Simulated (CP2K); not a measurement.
# AM1 run of C2H10AlBS (SMILES [BH3-][S+](C)[CH2][AlH2])

What is the energy difference between two shapes of C2H10AlBS at AM1? Input form: an ASE script.

The results are computed with CP2K 2026.2.

4 further runs of the same task are left out: 1 that didn't finish, 3 set aside as unsound or not needed.

### Step 1. The structure to begin with

C2H10AlBS: 15 atoms, total charge 0, spin state singlet. SMILES: `[BH3-][S+](C)[CH2][AlH2]`. The shape comes from GFN2-xTB, which is rough for such elements, and wasn't checked as a minimum. This is one conformer, not always the lowest.

Bond lengths: B1–S2 1.932 Å, S2–C3 1.828 Å, S2–C4 1.831 Å, C4–Al5 2.048 Å, B1–H6 1.193 Å, B1–H7 1.177 Å, B1–H8 1.247 Å, C3–H9 1.085 Å, C3–H10 1.085 Å, C3–H11 1.086 Å, C4–H12 1.098 Å, C4–H13 1.095 Å, Al5–H14 1.551 Å, Al5–H15 1.547 Å. Some angles: B1–S2–C3 101.5°, B1–S2–C4 96.6°, C3–S2–C4 101.8°, S2–C4–Al5 102.1°, S2–B1–H6 106.6°, S2–B1–H7 109.7°, S2–B1–H8 102.7°, S2–C3–H9 107.3°, S2–C3–H10 109.7°, S2–C3–H11 108.9°.

### Step 2. Energy and forces at AM1

cp2k_ase.py reads:

```python
import numpy as np
from ase import Atoms
from ase.calculators.cp2k import CP2K

atoms = Atoms(['B', 'S', 'C', 'C', 'Al', 'H', 'H', 'H', 'H', 'H', 'H', 'H', 'H', 'H', 'H'],
              positions=[(-1.142760, -0.889100, -0.435030),
                         (0.774150, -0.663980, -0.529120),
                         (1.303800, -1.387000, 1.063670),
                         (0.793610, 1.128410, -0.153240),
                         (-1.021790, 1.740200, -0.877970),
                         (-1.486160, -0.451910, 0.620880),
                         (-1.421820, -2.011630, -0.654410),
                         (-1.554170, -0.118390, -1.325490),
                         (1.260460, -2.466200, 0.958180),
                         (0.632950, -1.063270, 1.852740),
                         (2.324110, -1.076980, 1.268110),
                         (0.851590, 1.211350, 0.939900),
                         (1.743720, 1.510350, -0.542100),
                         (-1.043380, 2.229350, -2.349910),
                         (-2.014310, 2.308780, 0.163790)])
atoms.set_cell([20.3, 20.8, 20.2])
atoms.center()
inp = """
&FORCE_EVAL
  METHOD QS
  &DFT
    &QS
      METHOD AM1
      EPS_DEFAULT 1.0E-10
      &SE
        &COULOMB
          CUTOFF [angstrom] 50
          RC_RANGE [angstrom] 0
        &END COULOMB
        &EXCHANGE
          CUTOFF [angstrom] 50
          RC_RANGE [angstrom] 0
        &END EXCHANGE
      &END SE
    &END QS
    &POISSON
      PERIODIC NONE
      POISSON_SOLVER ANALYTIC
    &END POISSON
    &SCF
      SCF_GUESS ATOMIC
      EPS_SCF 1.0E-07
      MAX_SCF 100
      ADDED_MOS 4
      &DIAGONALIZATION
        ALGORITHM STANDARD
      &END DIAGONALIZATION
      &MIXING
        METHOD DIRECT_P_MIXING
        ALPHA 0.4
      &END MIXING
    &END SCF
    &PRINT
      &MOMENTS
        PERIODIC F
        REFERENCE COM
        MAX_MOMENT 1
      &END MOMENTS
      &MO ON
        ENERGIES T
        OCCUPATION_NUMBERS T
        NDIGITS 6
        &EACH
          QS_SCF 0
        &END EACH
        ADD_LAST NUMERIC
      &END MO
      &HIRSHFELD OFF
      &END HIRSHFELD
    &END PRINT
  &END DFT
  &SUBSYS
  &END SUBSYS
&END FORCE_EVAL
"""
cp2k = CP2K(command="cp2k.psmp -s", label="calc", inp=inp, basis_set=None, basis_set_file=None, potential_file=None, pseudo_potential=None, xc=None, cutoff=None, max_scf=None, charge=None, uks=False,
            force_eval_method=None, print_level="LOW", poisson_solver=None, stress_tensor=False)
atoms.calc = cp2k
print("E / eV:", round(atoms.get_potential_energy(), 6))
forces = atoms.get_forces()
print(np.array2string(forces, precision=5, suppress_small=True))
print("largest force / (eV/A): %.4f" % np.linalg.norm(forces, axis=1).max())
```

On the command line:

```sh
$ OMP_NUM_THREADS=1 python cp2k_ase.py
```

Output:

```text
E / eV: -706.983004
[[ 0.63428  1.34318  0.11197]
 [-0.78775  0.35738  0.81939]
 [-0.51352  0.75376 -1.63496]
 [-1.09846 -1.25494 -0.38511]
 [ 0.48532 -0.67188 -0.06012]
 [ 0.07179 -0.06695  0.36509]
 [ 0.03139 -0.51811 -0.30093]
 [ 0.43836  0.72368  0.05006]
 [-0.0692  -0.98765 -0.13802]
 [-0.56759  0.2858   0.75835]
 [ 0.83707  0.31514  0.16795]
 [-0.38885  0.39305  0.35393]
 [-0.07334  0.46619 -0.55343]
 [ 0.05132 -0.52579  1.40062]
 [ 0.94917 -0.61285 -0.9548 ]]
largest force / (eV/A): 1.8721
```

calc.out:

```text
CP2K| version string:                                       CP2K version 2026.2
 CP2K| Input file name                                                  calc.inp

 GLOBAL| Basis set file name                                           BASIS_SET
 GLOBAL| Potential file name                                           POTENTIAL
 GLOBAL| Coordinate file name                                      __STD_INPUT__
 GLOBAL| Method name                                                        CP2K
 GLOBAL| Project name                                                       calc
 GLOBAL| Run type                                                   ENERGY_FORCE
 GLOBAL| FFT library                                                       FFTW3
 GLOBAL| Diagonalization library                                       ScaLAPACK
 GLOBAL| Global print level                                                  LOW
 GLOBAL| Total number of message passing processes                             1
 GLOBAL| Number of threads for this process                                    1
 GLOBAL| CPU model name                                                  UNKNOWN

 GENERATE|  Preliminary Number of Bonds generated:                             0
 GENERATE|  Achieved consistency in connectivity generation.

 *** WARNING in qs_kind_types.F:2264 :: Information provided in the input ***
[... 5 lines left out ...]
 *** WARNING in qs_kind_types.F:2264 :: Information provided in the input ***
[... 5 lines left out ...]
 *** WARNING in qs_kind_types.F:2264 :: Information provided in the input ***
[... 77 lines left out ...]
  *** SCF run converged in    19 steps ***
[... 9 lines left out ...]
  Heat of formation [kcal/mol]:                                 2.50369460126115
[... 14 lines left out ...]
 SE_DIPOLE| Moment [a.u.]          -1.41974915       0.57198863      -0.59817946
[... 1 line left out ...]
 SE_DIPOLE| Derivative [a.u.]       0.00000000       0.00000000       0.00000000
[... 27 lines left out ...]
 -------------------------------------------------------------------------------
```

It took 0.78 s on 1 thread of Arm Neoverse V1, shared host.

### Step 3. The distorted shape

run.py reads:

```python
import numpy as np
from ase import Atoms
from ase.calculators.cp2k import CP2K

atoms = Atoms(['B', 'S', 'C', 'C', 'Al', 'H', 'H', 'H', 'H', 'H', 'H', 'H', 'H', 'H', 'H'],
              positions=[(-1.119510, -0.889632, -0.442440),
                         (0.793764, -0.715663, -0.553281),
                         (1.294539, -1.376997, 1.052361),
                         (0.780574, 1.131292, -0.178895),
                         (-0.996269, 1.744262, -0.865078),
                         (-1.492146, -0.475543, 0.626047),
                         (-1.427658, -2.005697, -0.643185),
                         (-1.552432, -0.079237, -1.312253),
                         (1.268323, -2.470042, 0.947522),
                         (0.651156, -1.076943, 1.854450),
                         (2.347290, -1.071876, 1.282782),
                         (0.836950, 1.156337, 0.921175),
                         (1.770242, 1.539026, -0.580350),
                         (-1.034814, 2.273163, -2.346453),
                         (-2.011590, 2.341490, 0.141049)])
atoms.set_cell([20.4, 20.8, 20.2])
atoms.center()
template = """
&FORCE_EVAL
    METHOD QUICKSTEP
    &DFT
        &QS
            METHOD AM1
            EPS_DEFAULT 1.0E-10
            &SE
                &COULOMB
                    CUTOFF [angstrom] 50
                    RC_RANGE [angstrom] 0
                &END COULOMB
                &EXCHANGE
                    CUTOFF [angstrom] 50
                    RC_RANGE [angstrom] 0
                &END EXCHANGE
            &END SE
        &END QS
        &POISSON
            PERIODIC NONE
            POISSON_SOLVER ANALYTIC
        &END POISSON
        &SCF
            SCF_GUESS ATOMIC
            EPS_SCF 1.0E-07
            MAX_SCF 100
            ADDED_MOS 4
            &DIAGONALIZATION
                ALGORITHM STANDARD
            &END DIAGONALIZATION
            &MIXING
                METHOD DIRECT_P_MIXING
                ALPHA 0.4
            &END MIXING
        &END SCF
        &PRINT
            &MOMENTS
                PERIODIC F
                REFERENCE COM
                MAX_MOMENT 1
            &END MOMENTS
            &MO ON
                ENERGIES T
                OCCUPATION_NUMBERS T
                NDIGITS 6
                &EACH
                    QS_SCF 0
                &END EACH
                ADD_LAST NUMERIC
            &END MO
            &HIRSHFELD OFF
            &END HIRSHFELD
        &END PRINT
    &END DFT
    &SUBSYS
    &END SUBSYS
&END FORCE_EVAL
"""
calculator = CP2K(command="cp2k.psmp -s", label="molecule", inp=template, basis_set=None, basis_set_file=None, potential_file=None, pseudo_potential=None, xc=None, cutoff=None, max_scf=None, charge=None, uks=False,
            force_eval_method=None, print_level="LOW", poisson_solver=None, stress_tensor=False)
atoms.calc = calculator
print("E / eV:", round(atoms.get_potential_energy(), 6))
forces = atoms.get_forces()
print(np.array2string(forces, precision=5, suppress_small=True))
print("largest force / (eV/A): %.4f" % np.linalg.norm(forces, axis=1).max())
```

On the command line:

```sh
$ OMP_NUM_THREADS=1 python run.py
```

Output:

```text
E / eV: -706.927442
[[ 0.2313   1.63746  0.27052]
 [-0.98391  1.20301  0.9454 ]
 [ 0.98127  0.15164 -1.6461 ]
 [-0.09431 -0.94854 -0.8891 ]
 [ 0.57864 -0.71401 -0.35373]
 [ 0.34484 -0.10926  0.03914]
 [-0.01578 -0.59071 -0.46879]
 [ 0.6566   0.45486  0.31378]
 [-0.03454 -0.60452 -0.03354]
 [-0.9447   0.49746  0.99774]
 [-0.21023  0.05816 -0.14149]
 [-0.25262  0.46716  0.16748]
 [-1.37153 -0.175    0.08373]
 [ 0.0996  -0.65572  1.58672]
 [ 1.01538 -0.67199 -0.87175]]
largest force / (eV/A): 1.9224
```

molecule.out:

```text
CP2K| version string:                                       CP2K version 2026.2
 CP2K| Input file name                                              molecule.inp

 GLOBAL| Basis set file name                                           BASIS_SET
 GLOBAL| Potential file name                                           POTENTIAL
 GLOBAL| Coordinate file name                                      __STD_INPUT__
 GLOBAL| Method name                                                        CP2K
 GLOBAL| Project name                                                   molecule
 GLOBAL| Run type                                                   ENERGY_FORCE
 GLOBAL| FFT library                                                       FFTW3
 GLOBAL| Diagonalization library                                       ScaLAPACK
 GLOBAL| Global print level                                                  LOW
 GLOBAL| Total number of message passing processes                             1
 GLOBAL| Number of threads for this process                                    1
 GLOBAL| CPU model name                                                  UNKNOWN

 GENERATE|  Preliminary Number of Bonds generated:                             0
 GENERATE|  Achieved consistency in connectivity generation.

 *** WARNING in qs_kind_types.F:2264 :: Information provided in the input ***
[... 5 lines left out ...]
 *** WARNING in qs_kind_types.F:2264 :: Information provided in the input ***
[... 5 lines left out ...]
 *** WARNING in qs_kind_types.F:2264 :: Information provided in the input ***
[... 81 lines left out ...]
  *** SCF run converged in    23 steps ***
[... 9 lines left out ...]
  Heat of formation [kcal/mol]:                                 3.78497129795500
[... 14 lines left out ...]
 SE_DIPOLE| Moment [a.u.]          -1.52927403       0.62179762      -0.60862623
[... 1 line left out ...]
 SE_DIPOLE| Derivative [a.u.]       0.00000000       0.00000000       0.00000000
[... 27 lines left out ...]
 -------------------------------------------------------------------------------
```

Wall time 0.8 s (1 thread of Arm Neoverse V1, shared host).

### Step 4. Summary of results

At AM1:

| quantity | value |
| --- | --- |
| first shape: total energy | -25.98115 Eh |
| first shape: dipole moment | 4.18 D |
| first shape: HOMO energy | -10.16 eV |
| first shape: LUMO energy | -0.53 eV |
| first shape: HOMO–LUMO gap | 9.64 eV |
| first shape: heat of formation | 2.5 kcal/mol |
| distorted shape: total energy | -25.97911 Eh |
| distorted shape: dipole moment | 4.47 D |
| distorted shape: HOMO energy | -10.15 eV |
| distorted shape: LUMO energy | -0.54 eV |
| distorted shape: HOMO–LUMO gap | 9.61 eV |
| distorted shape: heat of formation | 3.8 kcal/mol |
| energy change with the atoms displaced | 0.056 eV |

What this shows: With the atoms displaced the energy rises by 0.06 eV (1.3 kcal/mol). The first shape isn't relaxed at this level, so the change isn't measured from a minimum.
